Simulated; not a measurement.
**GaH2(OMe) (CH5GaO): geometry optimisation**

Aim: relax GaH2(OMe) (CH5GaO) at this level.

Computed with an electronic-structure code. Level: RKS PBE-D4/def2-SVP.

### 1 The starting structure

8 atoms, charge 0, spin multiplicity 1.

Atoms are counted from 1 here; the program's logs count them from 0.

Bond lengths: Ga1–H2 1.578 Å, Ga1–H3 1.567 Å, Ga1–O4 1.804 Å, O4–C5 1.409 Å, C5–H6 1.114 Å, C5–H7 1.114 Å, C5–H8 1.117 Å. Angles: H2–Ga1–H3 132.0°, H2–Ga1–O4 115.7°, H3–Ga1–O4 112.3°, Ga1–O4–C5 124.3°, O4–C5–H6 110.4°, O4–C5–H7 110.4°, O4–C5–H8 113.8°, H6–C5–H7 107.1°, H6–C5–H8 107.5°, H7–C5–H8 107.4°.

Coordinates:

```xyz
8

Ga    0.58220    1.31702    0.73483
H     2.05130    0.77401    0.54184
H     0.02729    2.63256    1.37969
O    -0.73206    0.26565    0.08514
C    -0.51659   -0.97574   -0.54655
H    -0.94905   -0.96838   -1.57364
H    -1.02480   -1.79189    0.01689
H     0.56172   -1.25324   -0.63820
```

### 2 Relaxation

input.yaml

```yaml
crystal:
  periodic: [false, false, false]
  atoms:
    - { symbol: Ga, position_ang: [0.582201, 1.317023, 0.734831] }
    - { symbol: H, position_ang: [2.051304, 0.774009, 0.541844] }
    - { symbol: H, position_ang: [0.027288, 2.632562, 1.37969] }
    - { symbol: O, position_ang: [-0.732061, 0.265652, 0.085142] }
    - { symbol: C, position_ang: [-0.516592, -0.975737, -0.546552] }
    - { symbol: H, position_ang: [-0.949046, -0.968378, -1.573643] }
    - { symbol: H, position_ang: [-1.024805, -1.791893, 0.016886] }
    - { symbol: H, position_ang: [0.561721, -1.253238, -0.6382] }
basis:
  gaussian: { orbitals: def2-SVP }
hamiltonian:
  xc: pbe
  dispersion: d4
output:
  forces: true
relax:
  f_tol: 0.003
  max_steps: 120
```

Command:

```console
> dft run input.yaml --threads 1 --pin off --max-ram 2560MiB --backend cpu --events-out ev --progress --plain --runs-dir out
```

Log:

```text
Warning: RAYON_NUM_THREADS=1 ignored (pool sized by the plan → 1); use --threads N
The last accepted step is kept in <dir> (removed where the run ends without a failure and the disk answers)
Engine: dft, aarch64-unknown-linux-gnu
Functional definition: PBE
  parameter kappa = 0.804
  parameter beta = 0.06672455060314922
  exchange = pbe_x(kappa = kappa, mu = beta*pi^2/3)
  correlation = pbe_c(beta = beta)
946 factors; their error is unknown
mean field evaluation 1: about -55514.6566 eV, gradient 6.3e1 eV
mean field evaluation 2: about -55430.3418 eV, gradient 1.9e2 eV
mean field evaluation 4: about -55522.1281 eV, gradient 1.6e1 eV
mean field evaluation 8: about -55522.5568 eV, gradient 1.5e-1 eV
mean field evaluation 16: about -55522.5179 eV, gradient 3.9e-5 eV
mean field -55522.51790164 eV, -2040.4148983708 hartree, gradient 3.9e-5 eV, S^2 0.000000; 0 other end points of the search recorded, 0 dependent functions left out
the calculation of the forces begins
reference -55522.51793898 eV, -2040.4148997433 hartree; 25, 25 occupied and 60, 60 virtual orbitals, 946 factors
relax step   1: F+E_penalty+E_count = -55522.63679464 eV  Δ(F+E_penalty+E_count) = +0.000e0 eV  max|allowed force component| = 2.327e-2 eV/Å  Δτ_max = 0.0000 Å  (26 SCF iters, accepted)
these checks for a lower state are left out or cut short: starts, cluster_reference, orbital_swaps, neighbouring_geometries, increment
946 factors; their error is unknown
mean field -55522.51803247 eV, -2040.4149031790 hartree, gradient 1.3e-5 eV, S^2 0.000000; 0 other end points of the search recorded, 0 dependent functions left out
the calculation of the forces begins
reference -55522.51806982 eV, -2040.4149045515 hartree; 25, 25 occupied and 60, 60 virtual orbitals, 946 factors
relax step   2: F+E_penalty+E_count = -55522.63690535 eV  Δ(F+E_penalty+E_count) = -1.107e-4 eV  max|allowed force component| = 1.411e-2 eV/Å  Δτ_max = 0.0082 Å  (30 SCF iters, accepted)
these checks for a lower state are left out or cut short: starts, cluster_reference, orbital_swaps, neighbouring_geometries, increment
946 factors; their error is unknown
mean field -55522.51812035 eV, -2040.4149064083 hartree, gradient 1.3e-5 eV, S^2 0.000000; 0 other end points of the search recorded, 0 dependent functions left out
the calculation of the forces begins
reference -55522.51815769 eV, -2040.4149077807 hartree; 25, 25 occupied and 60, 60 virtual orbitals, 946 factors
relax step   3: F+E_penalty+E_count = -55522.63695070 eV  Δ(F+E_penalty+E_count) = -4.535e-5 eV  max|allowed force component| = 1.405e-2 eV/Å  Δτ_max = 0.0098 Å  (30 SCF iters, accepted)
these checks for a lower state are left out or cut short: starts, cluster_reference, orbital_swaps, neighbouring_geometries, increment
946 factors; their error is unknown
mean field evaluation 32: about -55522.5520 eV, gradient 2.0e-1 eV
mean field -55522.51813054 eV, -2040.4149067829 hartree, gradient 2.3e-5 eV, S^2 0.000000; 0 other end points of the search recorded, 0 dependent functions left out
the calculation of the forces begins
reference -55522.51816789 eV, -2040.4149081554 hartree; 25, 25 occupied and 60, 60 virtual orbitals, 946 factors
relax step   4: F+E_penalty+E_count = -55522.63697020 eV  Δ(F+E_penalty+E_count) = -1.949e-5 eV  max|allowed force component| = 1.541e-3 eV/Å  Δτ_max = 0.0044 Å  (22 SCF iters, accepted)
946 factors; their error is unknown
mean field -55522.51813054 eV, -2040.4149067829 hartree, gradient 2.3e-5 eV, S^2 0.000000; 1 other end points of the search recorded, 0 dependent functions left out
the calculation of the forces begins
reference -55522.51816789 eV, -2040.4149081554 hartree; 25, 25 occupied and 60, 60 virtual orbitals, 946 factors
Total energy: -55522.63700754 eV, -2040.4192754321 hartree
Atom 0 at     0.583164     1.321087     0.729527 Å, force     0.000341     0.000812     0.000429 eV/Å
Atom 1 at     2.053314     0.782275     0.538110 Å, force     0.000020    -0.000364    -0.000555 eV/Å
Atom 2 at     0.026931     2.631199     1.382532 Å, force    -0.000168     0.000140     0.000161 eV/Å
Atom 3 at    -0.729500     0.260970     0.091416 Å, force    -0.000148    -0.001541    -0.000643 eV/Å
Atom 4 at    -0.517170    -0.977845    -0.545313 Å, force     0.000582     0.000723     0.000606 eV/Å
Atom 5 at    -0.943365    -0.962509    -1.574709 Å, force     0.000054     0.000318    -0.000596 eV/Å
Atom 6 at    -1.033370    -1.793529     0.011279 Å, force    -0.000416    -0.000197     0.000247 eV/Å
Atom 7 at     0.560006    -1.261648    -0.632844 Å, force    -0.000265     0.000108     0.000351 eV/Å
Dipole moment:     0.200998    -0.084428    -0.031665 e Å
```

It took 9.7 s on 1 thread of Arm Neoverse V2, shared host; peak memory 0.12 GiB.

Energy and force along the way:

| step | energy from step 1 (eV) | largest force component (eV/Å) |
| --- | --- | --- |
| 1 | 0.0000 | 0.0233 |
| 2 | -0.0001 | 0.0141 |
| 3 | -0.0002 | 0.0141 |
| 4 | -0.0002 | 0.0015 |

Bond lengths before and after, largest changes first:

| bond | before (Å) | after (Å) | change (Å) |
| --- | --- | --- | --- |
| Ga1–H3 | 1.567 | 1.566 | -0.001 |
| Ga1–H2 | 1.578 | 1.577 | -0.001 |
| O4–C5 | 1.409 | 1.409 | -0.000 |
| C5–H6 | 1.114 | 1.114 | -0.000 |
| Ga1–O4 | 1.804 | 1.804 | -0.000 |
| C5–H8 | 1.117 | 1.117 | +0.000 |
| C5–H7 | 1.114 | 1.114 | -0.000 |

### 3 Results

| quantity | value |
| --- | --- |
| energy gained | 0.0002 eV |
| root mean square move | 0.008 Å |
| dipole moment | 1.06 D |

In words: Bond lengths: Ga1–H2 1.577 Å, Ga1–H3 1.566 Å, Ga1–O4 1.804 Å, O4–C5 1.409 Å, C5–H6 1.114 Å, C5–H7 1.114 Å, C5–H8 1.117 Å. Angles: H2–Ga1–H3 131.9°, H2–Ga1–O4 115.8°, H3–Ga1–O4 112.4°, Ga1–O4–C5 124.5°, O4–C5–H6 110.4°, O4–C5–H7 110.4°, O4–C5–H8 113.8°, H6–C5–H7 107.1°, H6–C5–H8 107.4°, H7–C5–H8 107.4°. No frequencies were computed here.
